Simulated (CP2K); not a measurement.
**GaBr (SMILES [Ga][Br]): BLYP-D3(BJ)/DZVP-MOLOPT-SR-GTH (core potential)**

Aim: the energy change on altering one bond length of GaBr at BLYP-D3(BJ)/DZVP-MOLOPT-SR-GTH (core potential), from 2 runs. 

Program for the calculation: CP2K 2026.2.

2 further runs of the same task are left out: 2 set aside as unsound or not needed.

### 1 The system as given

GaBr has 2 atoms, charge 0, and is taken as a singlet. As SMILES, `[Ga][Br]`. Geometry: relaxed at PBE0-D4/def2-TZVP.

Bond lengths: Ga1–Br2 2.374 Å.

### 2 A single-point energy at BLYP-D3(BJ)/DZVP-MOLOPT-SR-GTH (core potential)

Contents of qs.inp:

```
&GLOBAL
  PROJECT_NAME qs
  RUN_TYPE ENERGY
  PRINT_LEVEL MEDIUM
&END GLOBAL
&FORCE_EVAL
  METHOD QUICKSTEP
  &DFT
    BASIS_SET_FILE_NAME BASIS_MOLOPT
    POTENTIAL_FILE_NAME GTH_POTENTIALS
    &QS
      METHOD GPW
      EPS_DEFAULT 1.0E-10
    &END QS
    &MGRID
      CUTOFF 400
      REL_CUTOFF 50
      NGRIDS 4
    &END MGRID
    &POISSON
      PERIODIC NONE
      POISSON_SOLVER MULTIPOLE
    &END POISSON
    &SCF
      SCF_GUESS ATOMIC
      EPS_SCF 1.0E-06
      MAX_SCF 80
      ADDED_MOS 5
      &DIAGONALIZATION
        ALGORITHM STANDARD
      &END DIAGONALIZATION
      &MIXING
        METHOD BROYDEN_MIXING
        ALPHA 0.2
        NBUFFER 8
      &END MIXING
    &END SCF
    &XC
      &XC_FUNCTIONAL BLYP
      &END XC_FUNCTIONAL
      &VDW_POTENTIAL
        POTENTIAL_TYPE PAIR_POTENTIAL
        &PAIR_POTENTIAL
          TYPE DFTD3(BJ)
          PARAMETER_FILE_NAME dftd3.dat
          REFERENCE_FUNCTIONAL BLYP
          R_CUTOFF 15
        &END PAIR_POTENTIAL
      &END VDW_POTENTIAL
    &END XC
    &PRINT
      &MOMENTS
        PERIODIC F
        REFERENCE COM
        MAX_MOMENT 1
      &END MOMENTS
      &MO ON
        ENERGIES T
        OCCUPATION_NUMBERS T
        NDIGITS 6
        &EACH
          QS_SCF 0
        &END EACH
        ADD_LAST NUMERIC
      &END MO
      &HIRSHFELD OFF
      &END HIRSHFELD
    &END PRINT
  &END DFT
  &SUBSYS
    &CELL
      ABC 7 7 9.4
      PERIODIC NONE
    &END CELL
    &COORD
      Ga     0.000000     0.000000     0.013830
      Br     0.000000     0.000000     2.388120
    &END COORD
    &TOPOLOGY
      &CENTER_COORDINATES
      &END CENTER_COORDINATES
    &END TOPOLOGY
    &KIND Ga
      BASIS_SET DZVP-MOLOPT-SR-GTH-q13
      POTENTIAL GTH-BLYP-q13
    &END KIND
    &KIND Br
      BASIS_SET DZVP-MOLOPT-SR-GTH-q7
      POTENTIAL GTH-BLYP-q7
    &END KIND
  &END SUBSYS
&END FORCE_EVAL
```

On the command line:

```bash
$ OMP_NUM_THREADS=1 cp2k.psmp -i qs.inp > qs.out 2>&1
```

Output:

```text
CP2K| version string:                                       CP2K version 2026.2
[...]
 GLOBAL| Method name                                                        CP2K
[...]
 GLOBAL| Run type                                                         ENERGY
[...]
 DFT| Spin restricted Kohn-Sham (RKS) calculation                            RKS
 DFT| Multiplicity                                                             1
[...]
 DFT| Charge                                                                   0
[...]
 FUNCTIONAL| BECKE88:
 FUNCTIONAL| LYP:
[...]
 QS| Method:                                                                 GPW
[...]
 QS| Density cutoff [a.u.]:                                                200.0
[...]
 QS| Relative density cutoff [a.u.]:                                        25.0
[...]
                             - Atoms:                                          2
[...]
                             - Spherical basis functions:                     38
[...]
 Number of electrons:                                                         20
[...]
     1 NoMix/Diag. 0.20E+00    0.4     0.39804435       -87.7551583517 -8.78E+01
[...]
    20 Broy./Diag. 0.20E+00    0.5     0.00000055       -87.8249615852 -2.74E-06
  *** SCF run converged in    20 steps ***
[...]
  Overlap energy of the core charge distribution:               0.00000000297083
  Self energy of the core charge distribution:               -124.93920757299396
  Core Hamiltonian energy:                                     35.45923884123906
  Hartree energy:                                              14.33807979535408
  Exchange-correlation energy:                                -12.67945718384622
  Dispersion energy:                                           -0.00361546797205
  Total energy:                                               -87.82496158524825
[...]
                     Mulliken Population Analysis
 #  Atom  Element  Kind  Atomic population                           Net charge
       1     Ga       1         12.689439                              0.310561
       2     Br       2          7.310561                             -0.310561
 # Total charge                             20.000000                 -0.000000
[...]
  Dipole moment [Debye]
    X=  0.2628972E-08 Y=  0.2629139E-08 Z= -0.2435852E+01  Total=      2.4358515
 ENERGY| Total FORCE_EVAL ( QS ) energy [hartree]            -87.824961585248246
[...]
```

It took 9.9 s on 1 thread of Arm Neoverse V2, shared host; peak memory 0.8 GiB.

### 3 The distorted shape

Contents of qs.inp:

```
&GLOBAL
  PROJECT qs
  RUN_TYPE ENERGY
  PRINT_LEVEL MEDIUM
&END

&FORCE_EVAL
  METHOD QS
  &DFT
    BASIS_SET_FILE_NAME BASIS_MOLOPT
    POTENTIAL_FILE_NAME GTH_POTENTIALS
    &QS
      METHOD GPW
      EPS_DEFAULT 1.0E-10
    &END
    &MGRID
      CUTOFF 400
      REL_CUTOFF 50
      NGRIDS 4
    &END
    &POISSON
      PERIODIC NONE
      POISSON_SOLVER MULTIPOLE
    &END
    &SCF
      SCF_GUESS ATOMIC
      EPS_SCF 1.0E-06
      MAX_SCF 150
      ADDED_MOS 5
      &DIAGONALIZATION
        ALGORITHM STANDARD
      &END
      &MIXING
        METHOD BROYDEN_MIXING
        ALPHA 0.3
        NBUFFER 4
      &END
    &END
    &XC
      &XC_FUNCTIONAL BLYP
      &END
      &VDW_POTENTIAL
        POTENTIAL_TYPE PAIR_POTENTIAL
        &PAIR_POTENTIAL
          TYPE DFTD3(BJ)
          PARAMETER_FILE_NAME dftd3.dat
          REFERENCE_FUNCTIONAL BLYP
          R_CUTOFF 15
        &END
      &END
    &END
    &PRINT
      &MOMENTS
        PERIODIC F
        REFERENCE COM
        MAX_MOMENT 1
      &END
      &MO ON
        ENERGIES T
        OCCUPATION_NUMBERS T
        NDIGITS 6
        &EACH
          QS_SCF 0
        &END
        ADD_LAST NUMERIC
      &END
      &HIRSHFELD OFF
      &END
    &END
  &END
  &SUBSYS
    &CELL
      ABC 7 7 9.7
      PERIODIC NONE
    &END
    &COORD
      Ga     0.000000     0.000000    -0.342280
      Br     0.000000     0.000000     2.388120
    &END
    &TOPOLOGY
      &CENTER_COORDINATES
      &END
    &END
    &KIND Ga
      BASIS_SET DZVP-MOLOPT-SR-GTH-q13
      POTENTIAL GTH-BLYP-q13
    &END
    &KIND Br
      BASIS_SET DZVP-MOLOPT-SR-GTH-q7
      POTENTIAL GTH-BLYP-q7
    &END
  &END
&END
```

On the command line:

```bash
$ OMP_NUM_THREADS=1 cp2k.psmp qs.inp > qs.out
```

Output:

```text
CP2K| version string:                                       CP2K version 2026.2
[...]
 GLOBAL| Method name                                                        CP2K
[...]
 GLOBAL| Run type                                                         ENERGY
[...]
 DFT| Spin restricted Kohn-Sham (RKS) calculation                            RKS
 DFT| Multiplicity                                                             1
[...]
 DFT| Charge                                                                   0
[...]
 FUNCTIONAL| BECKE88:
 FUNCTIONAL| LYP:
[...]
 QS| Method:                                                                 GPW
[...]
 QS| Density cutoff [a.u.]:                                                200.0
[...]
 QS| Relative density cutoff [a.u.]:                                        25.0
[...]
                             - Atoms:                                          2
[...]
                             - Spherical basis functions:                     38
[...]
 Number of electrons:                                                         20
[...]
     1 NoMix/Diag. 0.30E+00    0.4     0.34059239       -87.7047600173 -8.77E+01
[...]
    34 Broy./Diag. 0.30E+00    0.4     0.00000078       -87.8139044725  2.30E-07
  *** SCF run converged in    34 steps ***
[...]
  Overlap energy of the core charge distribution:               0.00000000000300
  Self energy of the core charge distribution:               -124.93920757299396
  Core Hamiltonian energy:                                     35.35781394336670
  Hartree energy:                                              14.41328075473443
  Exchange-correlation energy:                                -12.64222974544782
  Dispersion energy:                                           -0.00356185219595
  Total energy:                                               -87.81390447253362
[...]
                     Mulliken Population Analysis
 #  Atom  Element  Kind  Atomic population                           Net charge
       1     Ga       1         12.599870                              0.400130
       2     Br       2          7.400130                             -0.400130
 # Total charge                             20.000000                 -0.000000
[...]
  Dipole moment [Debye]
    X= -0.2695098E-08 Y= -0.2695099E-08 Z= -0.4503247E+01  Total=      4.5032467
 ENERGY| Total FORCE_EVAL ( QS ) energy [hartree]            -87.813904472533622
[...]
```

Run time: 16 s. Hardware: 1 thread of Arm Neoverse V2, shared host; peak memory 0.68 GiB.

### 4 Results

At BLYP-D3(BJ)/DZVP-MOLOPT-SR-GTH (core potential):

| quantity | value |
| --- | --- |
| first shape: total energy | -87.82496 Eh |
| first shape: dipole moment | 2.44 D |
| first shape: HOMO energy | -6.12 eV |
| first shape: LUMO energy | -2.29 eV |
| first shape: HOMO–LUMO gap | 3.83 eV |
| first shape: dispersion energy | -9.49 kJ/mol |
| distorted shape: total energy | -87.81390 Eh |
| distorted shape: dipole moment | 4.50 D |
| distorted shape: HOMO energy | -5.77 eV |
| distorted shape: LUMO energy | -2.82 eV |
| distorted shape: HOMO–LUMO gap | 2.95 eV |
| distorted shape: dispersion energy | -9.35 kJ/mol |
| energy change with the Ga1–Br2 bond stretched from 2.374 to 2.730 Å | 0.301 eV |

In words: With the Ga1–Br2 bond stretched from 2.374 to 2.730 Å the energy rises by 0.30 eV (6.9 kcal/mol). The first shape isn't relaxed at this level, so the change isn't measured from a minimum.
